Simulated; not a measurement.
# GaB2: from a guess to a relaxed structure, part 3 of 3

Aim: relax a trial structure of GaB2 and see where it ends.

DFT PBE, scalar-relativistic, plane waves, PAW. Earlier steps stand in the parts before.

**5. Changed: ecutwfc 200 eV, n_extra_bands 2, accuracy low**

Contents of input.yaml:

```yaml
crystal:
  lattice:
    - [4.1772065438, 0.0, 0.0]
    - [0.0, 4.1772065438, 0.0]
    - [0.0, 0.0, 2.4137557732]
  atoms:
    - { symbol: Ga, position: [0.5, 0.5, 0.0] }
    - { symbol: B, position: [0.0, 0.5, 0.0] }
    - { symbol: B, position: [0.5, 0.0, 0.0] }
basis:
  ecutwfc: "200 eV"
kpoints:
  mp_grid: { grid: [12, 12, 18] }
hamiltonian:
  xc: pbe
scf:
  occupations: { method: gaussian, width: 0.1 }
  n_extra_bands: 2
output:
  forces: true
  eigenvalues: true
  stress: true
accuracy: low
```

Run with:

```console
$ dft run input.yaml --threads 1 --pin off --max-ram 2560MiB --backend cpu --events-out ev --progress --plain --runs-dir out
```

Output, cut to the lines that bear on the results:

```text
Warning: basis.ecutwfc = 200 eV is below the records' recommended 420 eV, and the density's cutoff is lower with it unless basis.ecutrho_ratio is high enough to keep the records' density cutoff: compare with a run at a higher cutoff
Warning: RAYON_NUM_THREADS=1 ignored (pool sized by the plan → 1); use --threads N
scf.n_extra_bands = 2 over 10 filled bands (N_el = 19.0): the run solves 12 bands
[...]
Pseudopotentials: kind: paw
Pseudopotential: Ga, paw, valence charge 13, recommended cutoff 420 eV (normal), Ga.paw
[...]
Fermi energy:    6.699126 eV
[...]
--- Forces (eV/Å), atoms counted from 1 ---
  atom   1  Ga    -0.00000000    -0.00000000     0.00000000
  atom   2  B      0.00000000    -0.00000000     0.00000000
  atom   3  B      0.00000000     0.00000000     0.00000000
[...]
--- Stress (GPa, compression-positive) ---
        1.947485       0.000000       0.000000
        0.000000       1.947485       0.000000
        0.000000       0.000000       1.880757
  P = ⅓ Tr σ = 1.9252 GPa (19.252 kbar)
--- Band table (eV; the first three rows and the last of 280) ---
  k-point 0: bands = ["-12.8498", "-12.5092", "-12.3943", "-12.3943", "-12.3279", "-5.5348", "1.6682", "2.1388", "2.1388", "5.9318", "8.6769", "8.6769"]
[...]
```

Wall time 2.5 s (1 thread of INTEL XEON PLATINUM 8581C at 2.30GHz (Emerald Rapids), shared host); peak memory 0.38 GiB.

| run | ending | energy change | pressure (GPa) | gap (eV) | force (eV/Å) | cycles | time |
| --- | --- | --- | --- | --- | --- | --- | --- |
| step 4 | converged | 0 | 0.0 | 0.00 | 0.00 | - | 38 s |
| variant | converged | +2.99 eV/atom | 1.9 | 0.00 | 0.00 | 7 | 2.5 s |

Changing the cutoff, band count and accuracy level moves the energy by +2.99 eV/atom, and the pressure goes from 0.0 to 1.9 GPa. The log warns that the cutoff is under what these potentials recommend, so the shift holds truncation error. The variant is not converged in its settings.

**6. What came out**

This closing draws on all 3 parts. Changes of volume or cell count from the first structure of part 1.

| quantity | value |
| --- | --- |
| symmetry at the end (tolerance 0.05 Å) | space group P4/mmm (No. 123) |
| conventional cell | a = 4.177 Å, b = 4.177 Å, c = 2.414 Å, α = 90.00°, β = 90.00°, γ = 90.00° |
| volume | 14.04 Å³/atom |
| energy over the elements | +1.89 eV/atom |
| gap on the mesh | none (metal) |

The space group P4/mmm (No. 123) is kept, and the volume per atom grows by 19.7 % from the first guess. With a positive formation energy it can't be a ground state. No finished test with a distortion of lower symmetry is shown, so the end may be a saddle point.
